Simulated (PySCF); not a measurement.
# B2ClFH2O: NMR shifts, electronic excitations and K edges in gas and solvents

Aim: compute the NMR shifts, electronic excitations and K edges of B2ClFH2O (`FBOBCl`), and see what a dielectric continuum does where one was used.

The runs use PySCF 2.14.0, with density-fitted response routines of our own; the level of theory stands in each step. All values are computed, except where a source is named. Atoms count from 0, in the outputs and in this text.

## (1) Starting geometry

7 atoms, charge 0, multiplicity 1; geometry from: GFN2-xTB.

Bonds of the start (Å): F0–B1 1.33, B1–O2 1.31, O2–B3 1.31, B3–Cl4 1.72, B1–H5 1.17, B3–H6 1.17.

## (2) Optimising the geometry at PBE0-D3(BJ)/def2-SVP

The job: settings as JSON, then the geometry in Å.

```
{"job": {"xc": "PBE0", "basis": "def2-SVP", "d3": "d3bj", "grid": 1, "kind": "geom"}, "charge": 0, "multiplicity": 1}
F     -1.998311    -0.548843    -0.517372
B     -1.283178    -0.258894     0.564699
O     -0.045005     0.126923     0.398946
B      1.207011     0.400433     0.138238
Cl     2.359931    -0.880189     0.119230
H     -1.801475    -0.337315     1.613706
H      1.564360     1.502790    -0.055562
```

Output:

```text
step   0  E = -685.64379447  max force = 0.024915
step   1  E = -685.64677186  max force = 0.004789
step   2  E = -685.64683722  max force = 0.002892
step   3  E = -685.64685549  max force = 0.002345
step   4  E = -685.64689151  max force = 0.000566
step   5  E = -685.64688650  max force = 0.001394
step   6  E = -685.64689925  max force = 0.000532
step   7  E = -685.64690162  max force = 0.000192
optimisation converged
```

Wall time 42 s (1 thread, shared host).

Step by step:

| step | energy from step 0 (eV) | largest force component (eV/Å) |
| --- | --- | --- |
| 0 | 0.0000 | 1.2812 |
| 1 | -0.0810 | 0.2463 |
| 2 | -0.0828 | 0.1487 |
| 3 | -0.0833 | 0.1206 |
| 4 | -0.0843 | 0.0291 |
| 5 | -0.0841 | 0.0717 |
| 6 | -0.0845 | 0.0274 |
| 7 | -0.0845 | 0.0099 |

Distances of close pairs at the start and the end, largest changes first:

| bond | before (Å) | after (Å) | change (Å) |
| --- | --- | --- | --- |
| B3–Cl4 | 1.723 | 1.756 | +0.033 |
| B1–O2 | 1.307 | 1.339 | +0.031 |
| B1–H5 | 1.173 | 1.203 | +0.030 |
| B3–H6 | 1.175 | 1.202 | +0.027 |
| O2–B3 | 1.308 | 1.332 | +0.024 |
| F0–B1 | 1.329 | 1.320 | -0.009 |

The next job starts from the end point, and lists it.

| at the end point | value |
| --- | --- |
| point group (found at 0.08 Å tolerance) | C1 |
| rotational constants (GHz, main isotopes) | 14.550, 1.596, 1.522 |
| dipole moment (D) | 0.90 |

## (3) NMR shieldings: PBE0/pcSseg-1 in acetone

The job: settings as JSON, then the geometry in Å.

```
{"job": {"kind": "nmr", "xc": "PBE0", "basis": "pcSseg-1", "solvent": "acetone", "pop": true}, "charge": 0, "multiplicity": 1}
F     -1.404679     0.113972    -0.556881
B     -0.689858     0.383765     0.519379
O      0.581449     0.773023     0.362695
B      1.861558     1.047751     0.119501
Cl     3.042554    -0.252109     0.092454
H     -1.186033     0.291881     1.611126
H      2.223470     2.178121    -0.072709
```

Method: GIAO PBE0/pcSseg-1 NMR shielding, non-relativistic, IEF-PCM acetone.

Output:

```text
coarse grid: 7208 points
cycle   1  E = -685.7984368605  dE =  5.688e-01  |g| = 6.902e-01  |ddm| = 2.219e+00
cycle   2  E = -685.7044196846  dE =  9.402e-02  |g| = 1.025e+00  |ddm| = 8.721e-01
cycle   3  E = -685.8772885295  dE = -1.729e-01  |g| = 8.382e-02  |ddm| = 5.432e-01
cycle   4  E = -685.8784540674  dE = -1.166e-03  |g| = 4.030e-02  |ddm| = 7.830e-02
cycle   5  E = -685.8786930922  dE = -2.390e-04  |g| = 8.497e-03  |ddm| = 2.124e-02
cycle   6  E = -685.8787059563  dE = -1.286e-05  |g| = 1.633e-03  |ddm| = 7.960e-03
cycle   7  E = -685.8787063634  dE = -4.070e-07  |g| = 4.072e-04  |ddm| = 1.327e-03
final grid: 67720 points
cycle   8  E = -685.9193531736  dE = -4.113e-05  |g| = 6.819e-03  |ddm| = 1.431e-02
cycle   9  E = -685.9193430654  dE =  1.011e-05  |g| = 1.030e-02  |ddm| = 7.693e-03
cycle  10  E = -685.9193604359  dE = -1.737e-05  |g| = 7.091e-04  |ddm| = 5.002e-03
cycle  11  E = -685.9193605309  dE = -9.503e-08  |g| = 1.089e-04  |ddm| = 5.691e-04
cycle  12  E = -685.9193605333  dE = -2.362e-09  |g| = 5.324e-05  |ddm| = 1.070e-04
cycle  13  E = -685.9193605337  dE = -4.561e-10  |g| = 1.372e-05  |ddm| = 3.645e-05
converged SCF energy = -685.9193605337

GIAO shielding tensors (ppm)
atom      isotropic    diamagn.    paramagn.     s11        s22        s33       span
  0 F      244.310     470.547    -226.237     70.902    278.419    383.609    312.707
  1 B       80.635     195.693    -115.058     67.657     79.973     94.275     26.619
  2 O       79.603     391.605    -312.003     40.927     63.967    133.914     92.987
  3 B       67.683     193.059    -125.376     38.730     66.229     98.090     59.361
  4 Cl     750.420    1148.393    -397.973    460.311    865.084    925.864    465.553
  5 H       26.740      28.392      -1.652     24.089     25.878     30.254      6.165
  6 H       25.921      26.648      -0.727     22.835     24.960     29.969      7.134
```

Wall time 18 s (1 thread, shared host).

The references, computed at this level on geometries of the same kind, shield at (ppm): ¹H TMS 31.24, ¹⁹F CFCl3 180.4, ¹⁷O H2O 342.8, ¹¹B BF3·OEt2 101.3. Their shielding less the atom's gives the shift. The references are single molecules in the same continuum, so shifts against H2O, NH3, PH3, H3PO4 or CFCl3 are not on the usual liquid scales and can be off by tens of ppm.

| atoms | environment | σ (ppm) | δ (ppm) |
| --- | --- | --- | --- |
| H6 | hydrogen on a boron bonded to Cl, O | 25.92 | 5.32 |
| H5 | hydrogen on a boron bonded to F, O | 26.74 | 4.50 |
| F0 | fluorine bonded to B | 244.3 | -63.9 |
| B3 | boron bonded to Cl, O, H | 67.7 | 33.7 |
| B1 | boron bonded to F, O, H | 80.6 | 20.7 |
| O2 | oxygen bonded to 2 B | 79.6 | 263.2 |
| Cl4 | chlorine bonded to B | 750 | – |

The run also stored atomic charges by several schemes (e):

| atoms | Mulliken | IAO | Hirshfeld | ESP fit |
| --- | --- | --- | --- | --- |
| F0 | -0.30 | -0.32 | -0.15 | -0.26 |
| B1 | 0.56 | 0.53 | 0.29 | 0.50 |
| O2 | -0.38 | -0.37 | -0.18 | -0.20 |
| B3 | 0.40 | 0.25 | 0.22 | 0.27 |
| Cl4 | -0.24 | -0.10 | -0.10 | -0.17 |

Mayer bond orders: F0–B1 1.12, B1–O2 1.10, O2–B3 1.18, B3–Cl4 1.09.

## (4) Shielding tensors: PBE0/pcSseg-1 in acetonitrile

The job, as its differences from that of step 3:

```diff
@@ -1,2 +1,2 @@
-{"job": {"kind": "nmr", "xc": "PBE0", "basis": "pcSseg-1", "solvent": "acetone", "pop": true}, "charge": 0, "multiplicity": 1}
+{"job": {"kind": "nmr", "xc": "PBE0", "basis": "pcSseg-1", "solvent": "acetonitrile", "pop": false}, "charge": 0, "multiplicity": 1}
 F     -1.404679     0.113972    -0.556881
```

With the program's defaults for keys left out, this is: GIAO PBE0/pcSseg-1 NMR shielding, non-relativistic, IEF-PCM acetonitrile.

Output:

```text
coarse grid: 7208 points
cycle   1  E = -685.7985644533  dE =  5.687e-01  |g| = 6.901e-01  |ddm| = 2.219e+00
cycle   2  E = -685.7046223206  dE =  9.394e-02  |g| = 1.024e+00  |ddm| = 8.714e-01
cycle   3  E = -685.8773649972  dE = -1.727e-01  |g| = 8.392e-02  |ddm| = 5.428e-01
cycle   4  E = -685.8785325827  dE = -1.168e-03  |g| = 4.022e-02  |ddm| = 7.807e-02
cycle   5  E = -685.8787700341  dE = -2.375e-04  |g| = 8.483e-03  |ddm| = 2.117e-02
cycle   6  E = -685.8787828635  dE = -1.283e-05  |g| = 1.623e-03  |ddm| = 7.947e-03
cycle   7  E = -685.8787832655  dE = -4.020e-07  |g| = 4.027e-04  |ddm| = 1.320e-03
final grid: 67720 points
cycle   8  E = -685.9194297155  dE = -4.114e-05  |g| = 6.818e-03  |ddm| = 1.430e-02
cycle   9  E = -685.9194196190  dE =  1.010e-05  |g| = 1.030e-02  |ddm| = 7.688e-03
cycle  10  E = -685.9194369756  dE = -1.736e-05  |g| = 7.074e-04  |ddm| = 4.997e-03
cycle  11  E = -685.9194370700  dE = -9.443e-08  |g| = 1.078e-04  |ddm| = 5.666e-04
cycle  12  E = -685.9194370724  dE = -2.327e-09  |g| = 5.278e-05  |ddm| = 1.062e-04
cycle  13  E = -685.9194370728  dE = -4.479e-10  |g| = 1.370e-05  |ddm| = 3.615e-05
converged SCF energy = -685.9194370728

GIAO shielding tensors (ppm)
atom      isotropic    diamagn.    paramagn.     s11        s22        s33       span
  0 F      244.565     470.567    -226.002     71.319    278.682    383.693    312.373
  1 B       80.632     195.692    -115.060     67.613     80.011     94.272     26.658
  2 O       79.613     391.599    -311.986     40.908     63.978    133.953     93.045
  3 B       67.691     193.058    -125.367     38.779     66.204     98.089     59.310
  4 Cl     750.911    1148.399    -397.487    461.141    865.254    926.339    465.198
  5 H       26.739      28.387      -1.649     24.086     25.876     30.254      6.168
  6 H       25.920      26.644      -0.724     22.832     24.962     29.967      7.136
```

Run time: 12 s. Hardware: 1 thread, shared host.

In short: δ F0 -64.0, B3 33.7, B1 20.7, O2 263.4, H6 5.32, H5 4.50 ppm.

## (5) TDDFT and polarisability: CAM-B3LYP/def2-SVPD

The job, as its differences from that of step 4:

```diff
@@ -1,2 +1,2 @@
-{"job": {"kind": "nmr", "xc": "PBE0", "basis": "pcSseg-1", "solvent": "acetonitrile", "pop": false}, "charge": 0, "multiplicity": 1}
+{"job": {"kind": "uv", "xc": "CAM-B3LYP", "basis": "def2-SVPD", "dynamic": true, "nstates": 6, "ntriplets": 0}, "charge": 0, "multiplicity": 1}
 F     -1.404679     0.113972    -0.556881
```

Method: TDDFT CAM-B3LYP/def2-SVPD, vertical, gas phase, core orbitals frozen in the response.

Output:

```text
coarse grid: 7208 points
cycle   1  E = -685.8109795348  dE =  6.059e-01  |g| = 7.142e-01  |ddm| = 3.474e+00
cycle   2  E = -685.7771754341  dE =  3.380e-02  |g| = 8.921e-01  |ddm| = 1.564e+00
cycle   3  E = -685.9110399207  dE = -1.339e-01  |g| = 5.637e-02  |ddm| = 7.299e-01
cycle   4  E = -685.9116628539  dE = -6.229e-04  |g| = 3.342e-02  |ddm| = 1.326e-01
cycle   5  E = -685.9119026469  dE = -2.398e-04  |g| = 9.786e-03  |ddm| = 3.981e-02
cycle   6  E = -685.9119184848  dE = -1.584e-05  |g| = 2.563e-03  |ddm| = 1.150e-02
cycle   7  E = -685.9119197731  dE = -1.288e-06  |g| = 5.485e-04  |ddm| = 3.689e-03
final grid: 67720 points
cycle   8  E = -685.9967822131  dE = -2.706e-05  |g| = 1.407e-03  |ddm| = 5.267e-02
cycle   9  E = -685.9967824839  dE = -2.708e-07  |g| = 9.771e-04  |ddm| = 4.317e-03
cycle  10  E = -685.9967826507  dE = -1.668e-07  |g| = 3.447e-04  |ddm| = 1.181e-03
cycle  11  E = -685.9967826696  dE = -1.886e-08  |g| = 8.937e-05  |ddm| = 3.624e-04
cycle  12  E = -685.9967826714  dE = -1.843e-09  |g| = 2.393e-05  |ddm| = 1.293e-04
cycle  13  E = -685.9967826715  dE = -9.572e-11  |g| = 9.268e-06  |ddm| = 3.002e-05
converged SCF energy = -685.9967826715

Static polarisability (au): isotropic 46.529, principal 38.022 42.626 58.940

Singlet excitations
state   eV       nm        f      main configurations
  1   6.7622    183.3   0.00316   H->L 0.96
  2   7.4241    167.0   0.00263   H-2->L 0.95
  3   7.8404    158.1   0.15741   H-1->L 0.92
  4   8.2682    150.0   0.02877   H-1->L+1 0.38, H-3->L+1 0.35, H->L+1 0.15
  5   8.6414    143.5   0.00028   H->L+1 0.51, H->L+2 0.17, H-1->L+1 0.09
  6   8.8244    140.5   0.02066   H->L+2 0.57, H->L+1 0.18, H-1->L+1 0.11
```

Wall time 25 s (1 thread, shared host).

Frontier orbitals and where they lie:

| orbital | eV | atoms |
| --- | --- | --- |
| HOMO−3 | -12.30 | B1 27 %, H5 25 %, F0 18 % |
| HOMO−2 | -11.56 | O2 35 %, Cl4 28 %, B3 16 % |
| HOMO−1 | -11.15 | Cl4 71 %, O2 13 %, B3 9 % |
| HOMO | -10.71 | Cl4 75 %, B3 14 %, H6 7 % |
| LUMO | 0.15 | B3 45 %, Cl4 20 %, O2 20 % |
| LUMO+1 | 0.62 | B1 38 %, O2 21 %, F0 14 % |
| LUMO+2 | 0.92 | B3 41 %, B1 34 %, Cl4 10 % |

With each of the 6 states as a Gaussian band of 0.4 eV half-width at 1/e, the curve within the window shown has maxima at 158 nm (ε 6,800) L/(mol cm). Beyond the last state computed it falls off for lack of states. The curve at chosen wavelengths:

nm, ε (L/mol/cm) and a bar:
```
      136        491 ##
      139        871 ####
      141       1061 #####
      144       1342 ######
      146       1701 ########
      149       2770 ############
      152       4471 ####################
      154       5665 #########################
      157       6755 ##############################
      159       6667 ##############################
      162       5379 ########################
      165       3489 ###############
      167       2347 ##########
      170       1136 #####
      172        663 ###
      175        307 #
      178        183 #
      180        156 #
      183        141 #
      185        132 #
      188        110 
      191         83 
      193         64 
      196         40 
      198         27 
      201         15
```

Further results of this job:

| property | computed |
| --- | --- |
| dipole moment (D) | 1.12 |
| polarisability (Å³) | 6.89 |
| HOMO–LUMO gap (eV) | 10.85 |
| −ε(HOMO) (eV) | 10.71 |
| C6 with itself (au) | 914 |

[end of part 1 of 2]
